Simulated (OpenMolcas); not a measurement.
# A workflow on Cl

Aim: a series of 9 runs (ROHF/cc-pVDZ, CASSCF(7,4)/cc-pVDZ, CASPT2(7,4)/cc-pVDZ, CASPT2[IPEA 0](7,4)/cc-pVDZ, SC-NEVPT2(7,4)/cc-pVDZ, PC-NEVPT2(7,4)/cc-pVDZ, MC-PDFT[tPBE](7,4)/cc-pVDZ, MC-PDFT[ftPBE](7,4)/cc-pVDZ, and more) of Cl. 

Program for the calculation: OpenMolcas 26.06.

70 further runs of the same task are left out: 70 set aside as unsound or not needed.

**1. The energy at ROHF/cc-pVDZ (run 1)**

step1.inp reads:

```
&gateway
baslib
$CurrDir
coord
1
angstrom
Cl       0.000000       0.000000       0.000000
basis
cc-pVDZ
group
NoSym
&seward
&scf
uhf
spin
2
prorbitals
0
&rasscf
fileorb
$Project.UnaOrb
spin
2
nactel
1 0 0
inactive
8
ras2
1
outorbitals
Canonical
orblisting
NoCore
```

The basis set cc-pVDZ is read from a file made from the Basis Set Exchange's data (not shown).

The run is started by

```console
$ export MOLCAS_MEM=1860
$ pymolcas step1.inp > step1.log
```

The program printed:

```text
--- Start Module: gateway ---

                                              &GATEWAY

                       available to each process: 1.9 GB of memory, 1 thread

 Basis Set     1 Label: CL.CC-PVDZ
 Basis set is read from library:.
 basistype.tbl is not found

++    Symmetry information:
      ---------------------

                    Character Table for C1

                             E
                    a        1  x, y, xy, Rz, z, xz, Ry, yz, Rx, I
--

++    Basis set information:
      ----------------------

      Basis set label: CL.CC-PVDZ.........

      Electronic valence basis set:
      ------------------
      Associated Effective Charge  17.000000 au
      Associated Actual Charge     17.000000 au
      Nuclear Model: Point charge

      Shell  nPrim  nBasis  Cartesian Spherical Contaminant
         s      12       4        X
         p       8       3        X
         d       1       1                 X
--

++    Molecular structure info:
      -------------------------

                    ************************************************
                    **** Cartesian Coordinates / bohr, angstrom ****
                    ************************************************

     Center  Label                x              y              z                     x              y              z
        1      CL1              0.000000       0.000000       0.000000              0.000000       0.000000       0.000000
--

            Nuclear Potential Energy              0.00000000 au

--- Stop Module: gateway /rc=_RC_ALL_IS_WELL_ ---

--- Start Module: seward ---

                                              &SEWARD

                       available to each process: 1.9 GB of memory, 1 thread

               SEWARD will generate:
                  Multipole Moment integrals up to order  2
                  Kinetic Energy integrals
                  Nuclear Attraction integrals (point charge)
                  One-Electron Hamiltonian integrals
                  Velocity integrals
                  Orbital angular momentum around (  0.0000   0.0000   0.0000 )
                  Velocity quadrupole around (  0.0000   0.0000   0.0000 )
                  Two-Electron Repulsion integrals

                   Integrals are discarded if absolute value <: 1.00E-14
                   Integral cutoff threshold is set to       <: 1.00E-16

            Nuclear Potential Energy              0.00000000 au

      Basis set specifications :
      Symmetry species         a
      Basis functions           18

--- Stop Module: seward /rc=_RC_ALL_IS_WELL_ ---

--- Start Module: scf ---

                                                &SCF

                       available to each process: 1.9 GB of memory, 1 thread

++    Input section:
      --------------

      Header of the integral files:

      Cartesian coordinates in angstrom:
      -----------------------------------------------------
      No.  Label        X            Y            Z
      -----------------------------------------------------
       1   CL1        0.00000000   0.00000000   0.00000000
      -----------------------------------------------------
      Nuclear repulsion energy =    0.00000000
--

++    Orbital specifications:
      -----------------------

      Symmetry species               1
                                     a
      Frozen orbitals                0
      Occupied orbitals alpha        9
      Occupied orbitals beta         8
      Secondary orbitals alpha       9
      Secondary orbitals beta       10
      Deleted orbitals               0
      Total number of orbitals      18
      Number of basis functions     18
--

      Molecular charge                           0.000

++    Optimization specifications:
      ----------------------------

      SCF Algorithm: Conventional USCF
      D(i)-D(i-1) density differences are used
      Number of density matrices in core                 5
      Maximum number of NDDO SCF iterations            400
      Maximum number of HF SCF iterations              400
      Threshold for SCF energy change             1.00E-09
      Threshold for density matrix                1.00E-04
      Threshold for Fock matrix                   1.50E-04
      Threshold for linear dependence             1.00E-09
      Threshold at which DIIS is turned on        1.50E-01
      Maximum depth in the DIIS procedure                5
      Maximum depth in the BFGS Hessian update          30
      Threshold at which QNR/C2DIIS is turned on  7.50E-02
      Threshold for Norm(delta) (QNR/C2DIIS)      1.00E-03
      All orbitals punched on: UHFORB
--

      Input vectors read from INPORB
      Orbital file label: *Guess orbitals

++ Convergence information
                               UHF SCF        iterations: Energy and convergence statistics

[... 11 lines left out ...]
       Convergence after   8 Iterations
[... 3 lines left out ...]
 *                                             SCF/KS-DFT Program, Final results                                             *
 *                                                       Final Results                                                       *
[... 37 lines left out ...]
      Title: Natural orbitals
[... 23 lines left out ...]
      Dipole Moment (debye):
[... 30 lines left out ...]
      Nuclear repulsion energy =    0.00000000
[... 40 lines left out ...]
      highest root included in the CI            1
      max. size of the explicit Hamiltonian      1
--

++    Optimization specifications:
      ----------------------------

      RASSCF algorithm: Conventional
      Maximum number of macro iterations       200
      Maximum number of SX iterations          100
      Threshold for RASSCF energy            1.000E-08
      Threshold for max MO rotation          1.000E-01
      Threshold for max BLB element          1.000E-04
      Level shift parameter                  5.000E-01
      Make Quasi-Newton update
--

      The MO-coefficients are taken from the file:
      step1.UnaOrb
      Title:UHF natural orbitals

      Total molecular charge    0.00

      ************************************************************************************************************************
      *                                            Wave function control section                                             *
      ************************************************************************************************************************

                                         RASSCF iterations: Energy and convergence statistics
                                         ----------------------------------------------------

          iter iter root      energy       change     param      element    value   shift minimum  type update hh:mm:ss
 Nr of preliminary CI iterations:   1
        1   1    4    1  -459.46716768    0.00E+00  -2.48E-03    9  13 1  3.30E-03*  0.31   0.00    SX    NO    0:00:00
        2   1    4    1  -459.46717874   -1.11E-05*  8.11E-04    9  13 1  1.08E-03*  0.31   0.00    SX    NO    0:00:00
        3   1    4    1  -459.46718027   -1.54E-06* -3.27E-04    9  13 1  4.35E-04*  0.31   0.00    SX    NO    0:00:00
        4   1    3    1  -459.46718053   -2.60E-07* -1.34E-04    9  13 1  1.78E-04*  0.31   0.00    SX    NO    0:00:00
        5   1    3    1  -459.46718058   -4.47E-08* -9.47E-05    9  13 1  7.35E-05   0.31   1.71    QN   YES    0:00:00
        6   1    3    1  -459.46718059   -9.42E-09   7.95E-07    8  14 1 -3.46E-06   0.31   1.00    QN   YES    0:00:00
      Convergence after  6 iterations
        7   1    3    1  -459.46718059   -6.20E-12   7.95E-07    8  14 1 -1.20E-06   0.31   1.00    QN   YES    0:00:00

      ************************************************************************************************************************
                                                      Wave function printout:
                       occupation of active orbitals, and spin coupling of open shells (u,d: Spin up or down)
      ************************************************************************************************************************

      Note: transformation to natural orbitals
      has been made, which may change the order of the CSFs.

      printout of CI-coefficients larger than  0.05 for root  1
      energy=    -459.467181
      conf/sym  1     Coeff  Weight
             1  u   1.00000 1.00000

      Natural orbitals and occupation numbers for root  1
      sym 1:   1.000000

      ************************************************************************************************************************
      *                                                    Final results                                                     *
      ************************************************************************************************************************

++    Final optimization conditions:
      ------------------------------

      Average CI energy                            -459.46718059
      RASSCF energy for state  1                   -459.46718059
      Super-CI energy                                -0.00000000
      RASSCF energy change                           -0.00000000
      Max change in MO coefficients               3.100E-06
      Max non-diagonal density matrix element     7.946E-07
      Maximum BLB matrix element                 -1.196E-06
      (orbital pair   8,  14 in symmetry   1)
      Norm of electronic gradient            1.340E-06
--

      Final state energy(ies):
      ------------------------

::    RASSCF root number  1 Total energy:   -459.46718059

++    Molecular orbitals:
      -------------------

      All orbitals are eigenfunctions of the PT2 Fock matrix

      Molecular orbitals for symmetry species 1: a

      Orbital                 1         2         3         4         5         6         7         8         9
      Energy          -104.8804  -10.6031   -8.0704   -8.0659   -8.0659   -1.0699   -0.4878   -0.4878   -0.2950

     1 CL1    1s         1.0000   -0.0000    0.0000    0.0000    0.0000   -0.0000   -0.0000    0.0000   -0.0000
[... 16 lines of this table left out ...]
    18 CL1    3d2+       0.0000    0.0000    0.0000    0.0000    0.0000   -0.0000    0.0000   -0.0000   -0.0000
--

      Von Neumann Entropy (Root   1) =  0.50000

      Mulliken population analysis for root number:  1
      -----------------------------------------------

++    Molecular charges:
      ------------------

      Mulliken charges per centre and basis function type
      ---------------------------------------------------

                CL1
      1s       6.0000
      2px      3.9869
      2pz      3.0205
      2py      3.9926
      3d2+     0.0000
      3d1+     0.0000
      3d0      0.0000
      3d1-     0.0000
      3d2-     0.0000
      Total   17.0000

      N-E     -0.0000

      Total electronic charge=   17.000000

      Total            charge=   -0.000000
--

      Expectation values of various properties for root number:  1
      -----------------------------------------------------------

++    Molecular properties:
      ---------------------

      Charge (e):
                      =   -0.0000
      Dipole Moment (debye):
      Origin of the operator (angstrom)=    0.0000    0.0000    0.0000
                   X=  2.5051E-17               Y=  4.9841E-16               Z= -6.7939E-16           Total=  8.4298E-16
      Quadrupole Moment (debye*angstrom):
      Origin of the operator (angstrom)=    0.0000    0.0000    0.0000
                  XX= -1.2973E+01              XY=  2.2320E-02              XZ= -2.5619E-01              YY= -1.2986E+01
                  YZ= -1.9290E-01              ZZ= -1.0789E+01
      In traceless form (debye*angstrom)
                  XX= -1.0858E+00              XY=  3.3481E-02              XZ= -3.8429E-01              YY= -1.1051E+00
                  YZ= -2.8935E-01              ZZ=  2.1909E+00
--

      Mulliken spin population analysis for root number:  1
      ---------------------------------------------------

++    Molecular charges:
      ------------------

      Mulliken spin population per centre and basis function type
      ---------------------------------------------------

                CL1
      1s       0.0000
      2px      0.0131
      2pz      0.9795
      2py      0.0074
      3d2+     0.0000
      3d1+     0.0000
      3d0      0.0000
      3d1-     0.0000
      3d2-     0.0000
      Total    1.0000

      Total electronic spin=    1.000000
--

      Canonical orbitals are written to the RASORB file
      Natural orbitals for root   1 are written to the RASORB.1 file
      Spin density orbitals for root   1 are written to the SPDORB.1 file

--- Stop Module: rasscf /rc=_RC_ALL_IS_WELL_ ---

.##################.
.# Happy landing! #.
.##################.

    Timing: Wall=2.20 User=1.33 System=0.33
```

It took 2.4 s on 1 thread of Arm Neoverse V2, shared host; peak memory 0.37 GiB.

**2. The Cl atom: a single-point energy at CASSCF(7,4)/cc-pVDZ (run 2)**

step2.input reads:

```
&GATEWAY
 BasLib=$CurrDir
 Coord
 1
 angstrom
 Cl       0.000000       0.000000       0.000000
 Basis=cc-pVDZ
 Group=NoSym

&SEWARD

&RASSCF
 FileOrb=$CurrDir/step1.RasOrb
 Spin=2
 Nactel=7 0 0
 Inactive=5
 Ras2=4
 OrbListing=NoCore
```

The basis set cc-pVDZ is read from a file made from the Basis Set Exchange's data (not shown).

Run the same way, it converges to -459.46718 Eh (log not shown).

Runs 3 to 6 aren't shown in full; the table further down has their settings and results.

**3. The Cl atom: the energy at MC-PDFT[tPBE](7,4)/cc-pVDZ (run 7)**

step7.inp reads:

```
&GATEWAY
  BasLib
  $CurrDir
  Coord
  1
  angstrom
  Cl       0.000000       0.000000       0.000000
  Basis
  cc-pVDZ
  Group
  NoSym

&SEWARD

&RASSCF
  FileOrb
  $CurrDir/step2.RasOrb
  Spin
  2
  Nactel
  7 0 0
  Inactive
  5
  Ras2
  4
  OrbListing
  NoCore

&MCPDFT
  KSDFT
  T:PBE
```

The basis set cc-pVDZ is read from a file made from the Basis Set Exchange's data (not shown).

Run the same way, it converges to -459.94101 Eh (log not shown).

Run 8 isn't shown in full; the table further down has it.

**4. The Cl atom: the energy at MRCI(7,4)/cc-pVDZ (run 9)**

step9.input reads:

```
* Cl MRCI
&GATEWAY
BASLIB=$CurrDir
COORD
1
angstrom
Cl       0.000000       0.000000       0.000000
BASIS=cc-pVDZ
GROUP=NoSym
&SEWARD
&RASSCF
FILEORB=$CurrDir/step2.RasOrb
SPIN=2
NACTEL=7 0 0
INACTIVE=5
RAS2=4
ORBLISTING=NoCore
&MOTRA
LUMORB
FROZEN=5
&GUGA
ELECTRONS=7
SPIN=2
INACTIVE=0
ACTIVE=4
CIALL=1
&MRCI
SDCI
```

The basis set cc-pVDZ is read from a file made from the Basis Set Exchange's data (not shown).

Run the same way, it converges to -459.59409 Eh (log not shown).

**5. All runs side by side**

```tsv
run	level	active rule	inactive	energy (Eh)	dipole moment (D) of the reference	wall time
1	ROHF/cc-pVDZ	–	–	-459.467181	0.00	2.4 s
2	CASSCF(7,4)/cc-pVDZ	full valence	5	-459.467181	0.00	1.6 s
3	CASPT2(7,4)/cc-pVDZ	full valence	5	-459.582362	0.00	1.6 s
4	CASPT2[IPEA 0](7,4)/cc-pVDZ	full valence	5	-459.585808	0.00	1.8 s
5	SC-NEVPT2(7,4)/cc-pVDZ	full valence	5	-459.568001	0.00	1.8 s
6	PC-NEVPT2(7,4)/cc-pVDZ	full valence	5	-459.568565	0.00	1.7 s
7	MC-PDFT[tPBE](7,4)/cc-pVDZ	full valence	5	-459.941012	0.00	1.9 s
8	MC-PDFT[ftPBE](7,4)/cc-pVDZ	full valence	5	-460.030546	0.00	1.8 s
9	MRCI(7,4)/cc-pVDZ	full valence	5	-459.594087	0.00	1.8 s
```

**6. What came out**

```
                                      quantity          value
                  Cl atom, run 9: total energy  -459.59409 Eh
Cl atom, run 9: dipole moment (CASSCF density)         0.00 D
```

What this shows: Below the ROHF energy at the same shape and in the same basis (cc-pVDZ): CASSCF(7,4) +0.0 mEh; CASPT2(7,4) -115.2 mEh; CASPT2[IPEA 0](7,4) -118.6 mEh; SC-NEVPT2(7,4) -100.8 mEh; PC-NEVPT2(7,4) -101.4 mEh; MRCI(7,4) -126.9 mEh. Active-space methods hold only the correlation inside their space unless a perturbation or CI step follows. All runs together took 17 s, the longest 2.4 s.
